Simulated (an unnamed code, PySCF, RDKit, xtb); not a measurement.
# SiH2Se: a search for the lowest isomer

Only the formula SiH2Se is given. Aim: find the structure of lowest free energy at 400 K, then its properties.

The funnel: GFN2-xTB relaxations, single points with a density functional, relaxations at PBE0-D3(BJ)/def2-SVP, harmonic vibrations, and a last energy at a higher level. All values are calculated.

4 further runs of the same task are left out: 4 set aside as unsound or not needed.

**1. Candidates**

A program enumerates the bonding patterns with one Lewis structure each (two rings at most, one unusual centre or charged pair), with their diastereomers. O–O, O–halogen and N–halogen bonds and N–N–N chains are not drawn. That gives 2 candidates.

| label | SMILES | spin |
| --- | --- | --- |
| c023 | [SiH]#[SeH] | singlet |
| c072 | [SiH2]=[Se] | singlet |

Candidates are built by distance geometry, with a force field where one applies, in up to four conformers (letters a to d). 6 starts with atoms placed at random are added, to find patterns that the rules miss.

**2. Cheap relaxation of all starts**

All 8 starts are relaxed the same way. One of them, c333 (atoms placed at random), in full:

Input file start.xyz:

```xyz
4
c333
Se     0.961380    -0.307420    -0.862350
Si    -1.062260     0.562970     0.959730
H     -0.563360     0.093610    -0.468730
H      1.710410    -0.140250     0.756460
```

Command:

```bash
xtb start.xyz --gfn 2 --opt
```

Standard output (excerpt; [...] marks lines left out):

```text
* xtb version 6.7.1
[...]
          :  # basis functions                  22          :
[...]
          :  # electrons                        12          :
[...]
          :  Hamiltonian                  GFN2-xTB          :
[...]
          :  net charge                          0          :
          :  unpaired electrons                  0          :
[...]
   *** convergence criteria satisfied after 15 iterations ***
[...]
   *** GEOMETRY OPTIMIZATION CONVERGED AFTER 18 ITERATIONS ***
[...]
   *** convergence criteria satisfied after 3 iterations ***
[...]
         ::                     SUMMARY                     ::
         :::::::::::::::::::::::::::::::::::::::::::::::::::::
         :: total energy              -5.902070625008 Eh    ::
         :: gradient norm              0.000558836688 Eh/a0 ::
         :: HOMO-LUMO gap              2.284416892576 eV    ::
         ::.................................................::
         :: SCC energy                -5.920902652904 Eh    ::
         :: -> isotropic ES            0.011307879033 Eh    ::
         :: -> anisotropic ES         -0.002777317607 Eh    ::
         :: -> anisotropic XC         -0.003901208531 Eh    ::
         :: -> dispersion             -0.001933671237 Eh    ::
         :: repulsion energy           0.018832027897 Eh    ::
         :: add. restraining           0.000000000000 Eh    ::
         :: total charge               0.000000000000 e     ::
         :::::::::::::::::::::::::::::::::::::::::::::::::::::
[...]
         6        2.0000           -0.3632787              -9.8853 (HOMO)
         7                         -0.2793279              -7.6009 (LUMO)
[...]
     #   Z          covCN         q      C6AA      α(0)
     1  34 Se       1.797    -0.497   253.015    27.718
     2  14 Si       1.783     0.428   182.973    28.747
     3   1 H        0.911    -0.066     4.515     3.324
     4   1 H        0.925     0.135     1.500     1.915
[...]
     #   Z sym  total        # sym  WBO       # sym  WBO       # sym  WBO
 ---------------------------------------------------------------------------
     1  34 Se   2.343 --     2 Si   1.343     4 H    0.962
     2  14 Si   2.314 --     1 Se   1.343     3 H    0.954
     3   1 H    0.996 --     2 Si   0.954
     4   1 H    0.982 --     1 Se   0.962
 ---------------------------------------------------------------------------
[...]
molecular dipole:
                 x           y           z       tot (Debye)
 q only:       -0.982       0.607       1.155
   full:       -0.733       0.363       0.585       2.556
molecular quadrupole (traceless):
[...]
          | TOTAL ENERGY               -5.902070625008 Eh   |
          | GRADIENT NORM               0.000558836688 Eh/α |
          | HOMO-LUMO GAP               2.284416892576 eV   |
           -------------------------------------------------
[...]
```

**3. Distinct minima at GFN2-xTB**

8 of the 8 relaxations converged; 5 ended on a minimum already found. 3 distinct structures remain:

| label | start | SMILES after | spin | energy (kcal/mol) |
| --- | --- | --- | --- | --- |
| c492 | random and drawn | [SiH2]=[Se] | singlet | 0.0 |
| c023a | drawn and random | [SiH][SeH] ‡ | singlet | 35.1 |
| c645 | random | [Si][SeH2] ‡ | singlet | 94.8 |

‡ marks the bonded skeleton alone, with all bonds drawn single: no Lewis structure was assigned that passes a check against the bond lengths.

**4. Second filter: single points**

A choice of the minima (the low ones first, few conformers of a pattern, up to a cap) and the lowest that fell apart get a single point at r2SCAN-D4/def2-SVP on the tight-binding geometry, and one at HF/STO-3G for comparison. The lowest singlets are also tried as triplets at the same geometry (label ending in t). The first, c492:

Input file input.yaml:

```yaml
crystal:
  periodic: [false, false, false]
  atoms:
    - {symbol: Se, position_ang: [-0.499202, -0.542841, -1.445685]}
    - {symbol: Si, position_ang: [0.196772, -0.369831, 0.522738]}
    - {symbol: H, position_ang: [0.481824, -1.468866, 1.435553]}
    - {symbol: H, position_ang: [0.483936, 0.875449, 1.225054]}
basis:
  gaussian:
    orbitals: def2-SVP
hamiltonian:
  xc: {name: r2SCAN}
  dispersion: d4
scf:
  lower_state_search: "off"
```

Command:

```bash
dft run input.yaml --threads 1 --pin off --max-ram 2610MiB --events-out events.jsonl --progress --plain --runs-dir runs
```

Standard output:

```text
Warning: RAYON_NUM_THREADS=1 ignored (pool sized by the plan → 1); use --threads N
Functional definition: r2SCAN
  name "r2SCAN"
  parameter k0 = 0.174
  parameter k1 = 0.065
  parameter a1 = 4.9479
  exchange = r2scan_x(k0 = k0, k1 = k1, a1 = a1)
  correlation = r2scan_c
these checks for a lower state are left out or cut short: stability, starts, cluster_reference, orbital_swaps, neighbouring_geometries, increment
658 factors; their error is unknown
mean field evaluation 1: about -73247.8760 eV, gradient 1.3e1 eV
mean field evaluation 2: about -73246.0606 eV, gradient 2.5e1 eV
mean field evaluation 4: about -73248.4758 eV, gradient 1.3e0 eV
mean field evaluation 8: about -73248.3568 eV, gradient 1.2e-1 eV
mean field -73248.35681993 eV, -2691.8274636131 hartree, gradient 9.9e-6 eV, S^2 0.000000; 0 other end points of the search recorded, 0 dependent functions left out
reference -73248.35682713 eV, -2691.8274638775 hartree; 25, 25 occupied and 35, 35 virtual orbitals, 658 factors
Total energy: -73248.37244530 eV, -2691.8280378346 hartree
Checks for a lower state left out: stability, starts, cluster_reference, orbital_swaps, neighbouring_geometries, increment
```

It took 1.2 s on 1 thread of Intel Xeon Platinum 8259CL at 2.50GHz (Skylake/Cascade Lake), shared host.

Relative energies in kcal/mol, each column from its lowest structure that stays in one piece:

| label | SMILES | spin | GFN2-xTB | HF/STO-3G | r2SCAN-D4/def2-SVP |
| --- | --- | --- | --- | --- | --- |
| c492 | [SiH2]=[Se] | singlet | 0.0 | 0.1 | 0.0 |
| c023a | [SiH][SeH] ‡ | singlet | 35.1 | 0.0 | 14.5 |
| c492t | [SiH2]=[Se] | triplet | – | – | 51.6 |
| c023at | [SiH][SeH] ‡ | triplet | – | – | 51.8 |
| c645t | [Si][SeH2] ‡ | triplet | – | – | 81.4 |
| c645 | [Si][SeH2] ‡ | singlet | 94.8 | 132.2 | 86.8 |

‡ marks the bonded skeleton alone, with all bonds drawn single: no Lewis structure was assigned that passes a check against the bond lengths.

**5. Refinement at PBE0-D3(BJ)/def2-SVP**

3 candidates are relaxed at PBE0-D3(BJ)/def2-SVP (chosen among the lowest in one piece, with other spins of them). The first, c492:

Changes to input.yaml since step 4:

```diff
@@ -10,6 +10,9 @@
     orbitals: def2-SVP
+total_charge: 0
 hamiltonian:
-  xc: {name: r2SCAN}
-  dispersion: d4
+  xc: {name: PBE0}
+  dispersion: d3bj
 scf:
-  lower_state_search: "off"
+  lower_state_search: off
+relax:
+  f_tol: 0.003
```

Command:

```bash
dft run input.yaml --threads 1 --pin off --max-ram 2610MiB --events-out events.jsonl --progress --plain --runs-dir runs
```

Standard output (excerpt; [...] marks lines left out):

```text
Warning: RAYON_NUM_THREADS=1 ignored (pool sized by the plan → 1); use --threads N
[...]
Functional definition: PBE0
  name "PBE0"
[...]
608 factors; integrals over basis functions are off by at most 2.7e-4 eV
[...]
mean field -73238.10070159 eV, -2691.4505582159 hartree, gradient 3.1e-6 eV, S^2 0.000000; 0 other end points of the search recorded, 0 dependent functions left out
[...]
reference -73238.10072057 eV, -2691.4505589134 hartree; 25, 25 occupied and 35, 35 virtual orbitals, 608 factors
relax step   1: F+E_penalty+E_count = -73238.17241577 eV  Δ(F+E_penalty+E_count) = +0.000e0 eV  max|allowed force component| = 1.000e0 eV/Å  Δτ_max = 0.0000 Å  (12 SCF iters, accepted)
[...]
relax step   3: F+E_penalty+E_count = -73238.20340095 eV  Δ(F+E_penalty+E_count) = -2.481e-3 eV  max|allowed force component| = 1.402e-1 eV/Å  Δτ_max = 0.0144 Å  (18 SCF iters, accepted)
[...]
relax step   4: F+E_penalty+E_count = -73238.20379437 eV  Δ(F+E_penalty+E_count) = -3.934e-4 eV  max|allowed force component| = 2.277e-3 eV/Å  Δτ_max = 0.0044 Å  (13 SCF iters, accepted)
Total energy: -73238.20381342 eV, -2691.4543475057 hartree
Atom 0 at    -0.494824    -0.542552    -1.433018 Å, force    -0.000804    -0.000214    -0.002277 eV/Å
Atom 1 at     0.195752    -0.369008     0.518984 Å, force     0.000381     0.000296     0.001082 eV/Å
Atom 2 at     0.479891    -1.513515     1.434445 Å, force     0.000229    -0.000474     0.000689 eV/Å
Atom 3 at     0.482511     0.918987     1.217249 Å, force     0.000193     0.000392     0.000506 eV/Å
Dipole moment:     0.159215     0.040008     0.450041 e Å
Checks for a lower state left out: stability, starts, cluster_reference, orbital_swaps, neighbouring_geometries, increment
```

Wall time 5.7 s (1 thread of Intel Xeon Platinum 8259CL at 2.50GHz (Skylake/Cascade Lake), shared host).

Energy change by step (eV): 0.0000, -0.0285, -0.0310, -0.0314.

After the run. Bond lengths: Se1–Si2 2.078 Å, Si2–H3 1.493 Å, Si2–H4 1.493 Å. Angles: Se1–Si2–H3 125.1°, Se1–Si2–H4 125.1°, H3–Si2–H4 109.8°.

**6. Ranking at PBE0-D3(BJ)/def2-SVP**

| label | spin | r2SCAN-D4/def2-SVP (kcal/mol) | PBE0-D3(BJ)/def2-SVP, relaxed (kcal/mol) | time |
| --- | --- | --- | --- | --- |
| c492 | singlet | 0.0 | 0.0 | 5.7 s |
| c023a | singlet | 14.5 | 12.2 | 11 s |
| c492t | triplet | 51.6 | 34.4 | 32 s |

c492: Bond lengths: Se1–Si2 2.078 Å, Si2–H3 1.493 Å, Si2–H4 1.493 Å. Angles: Se1–Si2–H3 125.1°, Se1–Si2–H4 125.1°, H3–Si2–H4 109.8°.

c023a: Bond lengths: Se1–Si2 2.257 Å, Si2–H3 1.533 Å, Se1–H4 1.475 Å. Angles: Se1–Si2–H3 88.4°, Si2–Se1–H4 96.5°.

c492t: Bond lengths: Se1–Si2 2.263 Å, Si2–H3 1.504 Å, Si2–H4 1.504 Å. Angles: Se1–Si2–H3 106.8°, Se1–Si2–H4 106.8°, H3–Si2–H4 109.1°.

**7. Vibrations and thermal terms**

The lowest few in one piece go on as finalists. Harmonic vibrations at PBE0-D3(BJ)/def2-SVP test each finalist and give the zero-point energy and the thermal terms. The first, c492:

Input file input.yaml:

```yaml
crystal:
  periodic: [false, false, false]
  atoms:
    - {symbol: Se, position_ang: [-0.494824, -0.542552, -1.433018]}
    - {symbol: Si, position_ang: [0.195752, -0.369008, 0.518984]}
    - {symbol: H, position_ang: [0.479891, -1.513515, 1.434445]}
    - {symbol: H, position_ang: [0.482511, 0.918987, 1.217249]}
basis:
  gaussian: {orbitals: def2-SVP}
total_charge: 0
hamiltonian: {xc: {name: PBE0}, dispersion: d3bj}
scf: {lower_state_search: "off"}
phonons: {}
```

Command:

```bash
dft run input.yaml --threads 1 --pin off --max-ram 2610MiB --events-out events.jsonl --progress --plain --runs-dir runs
```

Standard output (excerpt; [...] marks lines left out):

```text
Warning: RAYON_NUM_THREADS=1 ignored (pool sized by the plan → 1); use --threads N
Functional definition: PBE0
  name "PBE0"
[...]
608 factors; integrals over basis functions are off by at most 4.1e-4 eV
[...]
mean field -73238.13202193 eV, -2691.4517092171 hartree, gradient 2.1e-6 eV, S^2 0.000000; 0 other end points of the search recorded, 0 dependent functions left out
[...]
reference -73238.13204098 eV, -2691.4517099170 hartree; 25, 25 occupied and 35, 35 virtual orbitals, 608 factors
[...]
608 factors; integrals over basis functions are off by at most 4.1e-4 eV
mean field -73238.13191575 eV, -2691.4517053150 hartree, gradient 1.8e-6 eV, S^2 0.000000; 0 other end points of the search recorded, 0 dependent functions left out
[...]
reference -73238.13193479 eV, -2691.4517060149 hartree; 25, 25 occupied and 35, 35 virtual orbitals, 608 factors
[...]
608 factors; integrals over basis functions are off by at most 4.1e-4 eV
[...]
608 factors; integrals over basis functions are off by at most 4.1e-4 eV
mean field -73238.13199663 eV, -2691.4517082872 hartree, gradient 2.3e-6 eV, S^2 0.000000; 0 other end points of the search recorded, 0 dependent functions left out
[...]
reference -73238.13201567 eV, -2691.4517089870 hartree; 25, 25 occupied and 35, 35 virtual orbitals, 608 factors
Total energy: -73238.20381343 eV, -2691.4543475059 hartree
Atom 0 at    -0.494824    -0.542552    -1.433018 Å, force    -0.000805    -0.000214    -0.002273 eV/Å
Atom 1 at     0.195752    -0.369008     0.518984 Å, force     0.000384     0.000291     0.001068 eV/Å
Atom 2 at     0.479891    -1.513515     1.434445 Å, force     0.000228    -0.000474     0.000693 eV/Å
Atom 3 at     0.482511     0.918987     1.217249 Å, force     0.000193     0.000397     0.000512 eV/Å
Dipole moment:     0.159215     0.040008     0.450042 e Å
Vibrations: 572.82 588.85 610.04 994.59 2229.26 2241.32 cm⁻¹, zero-point energy 0.448630 eV
Checks for a lower state left out: stability, starts, cluster_reference, orbital_swaps, neighbouring_geometries, increment
```

It took 21 s on 1 thread of Intel Xeon Platinum 8259CL at 2.50GHz (Skylake/Cascade Lake), shared host.

**8. Thermal terms of the finalists**

At 400 K and 1 atm, ideal gas, rigid rotor and harmonic oscillator:

| label | SMILES | spin | point group | lowest mode (cm⁻¹) | zero-point (kcal/mol) | G − E (kcal/mol) |
| --- | --- | --- | --- | --- | --- | --- |
| c492 | [SiH2]=[Se] | singlet | C2v | 573 | 10.3 | -11.9 |
| c023a | [SiH][SeH] ‡ | singlet | Cs | 413 | 9.9 | -13.2 |
| c492t | [SiH2][Se] ‡ | triplet | Cs | 403 | 9.5 | -14.6 |

‡ marks the bonded skeleton alone, with all bonds drawn single: no Lewis structure was assigned that passes a check against the bond lengths.

**9. Energies at the top level**

Single points at CCSD(T)/def2-TZVPP on the refined geometries decide the order.

c492, CCSD(T)/def2-TZVPP:

Changes to input.yaml since step 7:

```diff
@@ -8,6 +8,6 @@
 basis:
-  gaussian: {orbitals: def2-SVP}
-total_charge: 0
-hamiltonian: {xc: {name: PBE0}, dispersion: d3bj}
-scf: {lower_state_search: "off"}
-phonons: {}
+  gaussian:
+    orbitals: def2-TZVPP
+correlation:
+  method: ccsd_t
+  frozen_orbitals: {Se: 9, Si: 5, H: 0}
```

Command:

```bash
dft run input.yaml --threads 1 --pin off --max-ram 2610MiB --events-out events.jsonl --progress --plain --runs-dir runs
```

Standard output (excerpt; [...] marks lines left out):

```text
Warning: RAYON_NUM_THREADS=1 ignored (pool sized by the plan → 1); use --threads N
Functional definition: HF
  name "HF"
[...]
722 factors; integrals over basis functions are off by at most 1.1e-3 eV
[...]
mean field -73197.37895212 eV, -2689.9540615251 hartree, gradient 8.1e-6 eV, S^2 0.000000; 0 other end points of the search recorded, 0 dependent functions left out
14 core orbitals not correlated: weight in the atoms' cores, before any rotation towards them, 1.000 or more for the frozen orbitals, at most 0.000 for the correlated occupied ones
reference -73197.37895212 eV, -2689.9540615251 hartree; 11, 11 occupied and 93, 93 virtual orbitals, 722 factors
second order -10.41145995 eV of doubles, -0.00000000 eV of singles
cycle   1  -10.55029386 eV  change   -1.4e-1 eV  update   8.7e-2
[...]
cycle   9  -10.93916766 eV  change    3.4e-6 eV  update   2.2e-5
perturbative correction -0.47606793 eV, -0.0174951738 hartree
Total energy: -73208.79418771 eV, -2690.3735636954 hartree
```

It took 8.4 s on 1 thread of Intel Xeon Platinum 8259CL at 2.50GHz (Skylake/Cascade Lake), shared host; peak memory 0.39 GiB.

**10. c023a at CCSD(T)/def2-TZVPP**

Input file input.yaml:

```yaml
crystal:
  periodic: [false, false, false]
  atoms:
    - {symbol: Se, position_ang: [0.040245, 2.651150, -0.058798]}
    - {symbol: Si, position_ang: [1.039520, 4.654290, 0.230765]}
    - {symbol: H, position_ang: [2.393998, 3.937827, 0.181230]}
    - {symbol: H, position_ang: [-1.346815, 3.153240, -0.037909]}
basis:
  gaussian: {orbitals: def2-TZVPP}
correlation: {method: ccsd_t, frozen_orbitals: {Se: 9, Si: 5, H: 0}}
```

Command:

```bash
dft run input.yaml --threads 1 --pin off --max-ram 2610MiB --events-out events.jsonl --progress --plain --runs-dir runs
```

Standard output (excerpt; [...] marks lines left out):

```text
Warning: RAYON_NUM_THREADS=1 ignored (pool sized by the plan → 1); use --threads N
Functional definition: HF
  name "HF"
[...]
721 factors; integrals over basis functions are off by at most 1.0e-3 eV
[...]
mean field -73196.72053043 eV, -2689.9298649742 hartree, gradient 1.7e-6 eV, S^2 0.000000; 0 other end points of the search recorded, 0 dependent functions left out; unrestricted orbitals would lower it
14 core orbitals not correlated: weight in the atoms' cores, before any rotation towards them, 1.000 or more for the frozen orbitals, at most 0.000 for the correlated occupied ones
reference -73196.72053043 eV, -2689.9298649742 hartree; 11, 11 occupied and 93, 93 virtual orbitals, 721 factors
second order -10.33030543 eV of doubles, -0.00000000 eV of singles
cycle   1  -10.62497539 eV  change   -2.9e-1 eV  update   8.6e-2
[...]
cycle  10  -11.02913606 eV  change    1.4e-5 eV  update   1.3e-5
perturbative correction -0.45344292 eV, -0.0166637201 hartree
Total energy: -73208.20310942 eV, -2690.3518419687 hartree
```

Run time: 8.1 s. Hardware: 1 thread of Intel Xeon Platinum 8259CL at 2.50GHz (Skylake/Cascade Lake), shared host; peak memory 0.37 GiB.

For c023a the log finds that unrestricted Hartree-Fock orbitals lie lower, a sign to watch the closed-shell reference there.

**11. The ranking**

Energies in kcal/mol from c492; G adds the thermal terms to the CCSD(T)/def2-TZVPP energy. The columns left of the relaxed level are at the tight-binding geometries.

| label | SMILES | spin | r2SCAN-D4/def2-SVP | PBE0-D3(BJ)/def2-SVP | HF/def2-TZVPP | MP2/def2-TZVPP | CCSD(T)/def2-TZVPP | G | share at equilibrium | T1 |
| --- | --- | --- | --- | --- | --- | --- | --- | --- | --- | --- |
| c492 | [SiH2]=[Se] | singlet | 0.0 | 0.0 | 0.0 | 0.0 | 0.0 | 0.0 | 100.0 % | 0.015 |
| c023a | [SiH][SeH] ‡ | singlet | 14.5 | 12.2 | 15.2 | 17.1 | 13.6 | 12.4 | < 0.1 % | 0.014 |
| c492t | [SiH2][Se] ‡ | triplet | 51.6 | 34.4 | 18.0 | 42.3 | 39.0 | 36.3 | < 0.1 % | 0.017 |

‡ marks the bonded skeleton alone, with all bonds drawn single: no Lewis structure was assigned that passes a check against the bond lengths.

Lowest found: c492, `[SiH2]=[Se]`, a singlet of point group C2v. Bond lengths: Se1–Si2 2.078 Å, Si2–H3 1.493 Å, Si2–H4 1.493 Å. Angles: Se1–Si2–H3 125.1°, Se1–Si2–H4 125.1°, H3–Si2–H4 109.8°.

```xyz
4

Se   -0.4948   -0.5426   -1.4330
Si    0.1958   -0.3690    0.5190
H     0.4799   -1.5135    1.4344
H     0.4825    0.9190    1.2172
```

**12. Density, orbitals and dipole (PBE0/def2-TZVPD)**

Input file input.yaml:

```yaml
crystal:
  periodic: [false, false, false]
  atoms:
    - {symbol: Se, position_ang: [-0.494824, -0.542552, -1.433018]}
    - {symbol: Si, position_ang: [0.195752, -0.369008, 0.518984]}
    - {symbol: H, position_ang: [0.479891, -1.513515, 1.434445]}
    - {symbol: H, position_ang: [0.482511, 0.918987, 1.217249]}
basis:
  gaussian: {orbitals: def2-TZVPD}
output: {forces: true, orbitals: {seedname: orbitals}}
hamiltonian: {xc: pbe0}
```

Command:

```bash
dft run input.yaml --threads 1 --pin off --max-ram 2610MiB --events-out events.jsonl --progress --plain --runs-dir runs
```

Standard output (excerpt; [...] marks lines left out):

```text
Warning: RAYON_NUM_THREADS=1 ignored (pool sized by the plan → 1); use --threads N
Functional definition: PBE0
  name "PBE0"
[...]
851 factors; their error is unknown
[...]
mean field -73248.93827782 eV, -2691.8488317961 hartree, gradient 2.0e-5 eV, S^2 0.000000; 0 other end points of the search recorded, 0 dependent functions left out
[...]
reference -73248.93831178 eV, -2691.8488330444 hartree; 25, 25 occupied and 93, 93 virtual orbitals, 851 factors
Total energy: -73248.93831178 eV, -2691.8488330444 hartree
Atom 0 at    -0.494824    -0.542552    -1.433018 Å, force     0.049654     0.012466     0.140353 eV/Å
Atom 1 at     0.195752    -0.369008     0.518984 Å, force     0.005017     0.001449     0.014165 eV/Å
Atom 2 at     0.479891    -1.513515     1.434445 Å, force    -0.027202     0.101132    -0.086862 eV/Å
Atom 3 at     0.482511     0.918987     1.217249 Å, force    -0.027469    -0.115048    -0.067657 eV/Å
Dipole moment:     0.168331     0.042299     0.475811 e Å
```

Run time: 4.2 s. Hardware: 1 thread of Intel Xeon Platinum 8259CL at 2.50GHz (Skylake/Cascade Lake), shared host.

[end of part 1 of 2]
